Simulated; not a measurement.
# RbSr3 on several prototypes: ranking of structure types by relaxed energy from a Python script

Program: an electronic-structure code through its Python package. Level of theory: DFT PBEsol, plane waves, PAW. These are calculated values, not measurements.

**1. Starting point**

RbSr3 Pm-3m: The structure is cubic, space group Pm-3m (No. 221). Conventional cell: a = 6.830 Å, b = 6.830 Å, c = 6.830 Å, α = 90.00°, β = 90.00°, γ = 90.00°. Rb (site symmetry m-3m) is surrounded by 6 Sr at 3.42 Å. Around Sr (site symmetry 4/mmm) lie 2 Rb at 3.42 Å.

RbSr3 Fm-3m: It takes space group Fm-3m (No. 225, cubic). Conventional cell: a = 9.940 Å, b = 9.940 Å, c = 9.940 Å, α = 90.00°, β = 90.00°, γ = 90.00°. Rb (site symmetry m-3m) has 8 Sr at 4.30 Å as nearest neighbours. Sr (site symmetry m-3m) is surrounded by 8 Sr at 4.30 Å. Around Sr (site symmetry -43m) lie 4 Rb at 4.30 Å and 4 Sr at 4.30 Å.

No structure file is read: the coordinates are typed or built in the script.

**2. The script**

Contents of rbsr3_prototypes.py:

```python
"""RbSr3 on common prototypes, each relaxed."""

import warnings

import dft as az
import numpy as np
import spglib

XC = "pbesol"
KSPACING = 0.3
SMEARING = "cold"
SMEARING_WIDTH = 0.05


def reo3(first, second, a):
    return (
        az.Lattice.cubic(a)
        .space_group(221)
        .atom(first, (0, 0, 0))
        .atom(second, (0.5, 0, 0))
    )


def cu3au(a_site, b_site, a):
    return (
        az.Lattice.cubic(a)
        .space_group(221)
        .atom(a_site, (0, 0, 0))
        .atom(b_site, (0, 0.5, 0.5))
    )


def fe3al(A, B, a):
    return (
        az.Lattice.fcc(a)
        .space_group(225)
        .atom(A, (0, 0, 0))
        .atom(B, (0.5, 0.5, 0.5))
        .atom(B, (0.25, 0.25, 0.25))
        .primitive()
    )


def compute(name, crystal, relax=True):
    calc = (
        crystal.calculation()
        .functional(XC)
        .basis(18 * az.Ha)
        .kpoints(spacing=KSPACING)
        .occupations(SMEARING, width=SMEARING_WIDTH)
        .stress()
        .band_table()
    )
    if relax:
        calc = calc.relax(force_tolerance=0.03, cell=True)
    return calc.run(threads=1, backend="cpu")

def bulk_modulus(name, outcome, step=0.01):
    # B = -V dP/dV from the pressures of two uniformly scaled cells, atoms held at their fractions
    pressure = []
    for factor in (1 - step, 1.0, 1 + step):
        cell = az.Crystal(lattice=az.Lattice.of(outcome.lattice.cell_ang * factor ** (1 / 3)))
        for site in outcome.report["lattice"]["sites"]:
            cell = cell.atom(site["symbol"], site["position_frac"])
        pressure.append(np.trace(compute(name, cell, relax=False).report["stress_gpa"]) / 3)
    slope, bend = (pressure[0] - pressure[2]) / (2 * step), abs(pressure[0] + pressure[2] - 2 * pressure[1])
    # a jump of mesh or basis between the cells shows as a kink: no modulus then
    return float(slope) if bend < 12 * step**2 * abs(slope) + 0.15 and abs(pressure[1]) < 1.5 else float("nan")


def pressure_gpa(outcome):
    return float(np.trace(outcome.report["stress_gpa"]) / 3)


def volume_per_atom(outcome):
    return abs(np.linalg.det(outcome.lattice.cell_ang)) / len(outcome.lattice.sites)


def space_group(outcome):
    sites = outcome.report["lattice"]["sites"]
    kinds = sorted({site["symbol"] for site in sites})
    cell = (outcome.lattice.cell_ang, [site["position_frac"] for site in sites], [kinds.index(site["symbol"]) for site in sites])
    return spglib.get_spacegroup(cell, symprec=0.01)


def main() -> None:
    # a is a first guess in angstrom
    warnings.simplefilter("ignore", az.DeckWarning)

    phases = {}
    phases["ReO3"] = reo3("Rb", "Sr", 6.83)
    phases["Cu3Au"] = cu3au("Rb", "Sr", 6.26)
    phases["Fe3Al"] = fe3al("Rb", "Sr", 9.94)

    done = {}
    for name, crystal in phases.items():
        try:
            done[name] = compute(name, crystal)
        except az.NonConvergedError as error:
            print(name, "did not converge:", str(error)[:120])

    energy = {name: o.report["energy_sigma0_ev"] / len(o.lattice.sites) for name, o in done.items()}
    lowest = min(energy.values())
    rows = [(name, len(o.lattice.sites), 1000 * (energy[name] - lowest), pressure_gpa(o), volume_per_atom(o), space_group(o), bulk_modulus(name, o)) for name, o in done.items()]
    rows.sort(key=lambda row: row[2])
    print("     phase       atoms  dE (meV/atom)     P (GPa)  V (A^3/atom)  space group     B (GPa)")
    for row in rows:
        print(f"{str(row[0]):>10}  {row[1]:10d}  {row[2]:13.1f}  {row[3]:10.2f}  {row[4]:12.3f}  {str(row[5]):>11}  {row[6]:10.0f}")
    print("order:", " < ".join(row[0] for row in rows))


if __name__ == "__main__":
    main()
```

**3. The input behind the calls**

The package turns the script's settings into the engine's input (first run):

```yaml
crystal:
  lattice:
    bravais: cubic
    a: 6.83
  space_group: 221
  atoms:
    - { symbol: Rb, position: [0.0, 0.0, 0.0] }
    - { symbol: Sr, position: [0.5, 0.0, 0.0] }
basis:
  ecutwfc: 489.804952427784
kpoints:
  mp_grid:
    kspacing: 0.3
hamiltonian:
  xc: pbesol
scf:
  occupations:
    method: cold
    width: 0.05
relax:
  f_tol: 0.03
  cell: {}
output:
  stress: true
  eigenvalues: true
```

**4. Launch**

Launch:

```
$ python rbsr3_prototypes.py
```

Q: Estimate wall time and peak memory on 1 thread of Arm Neoverse V2, shared host.

About 2 min, with a peak of 0.69 GiB.
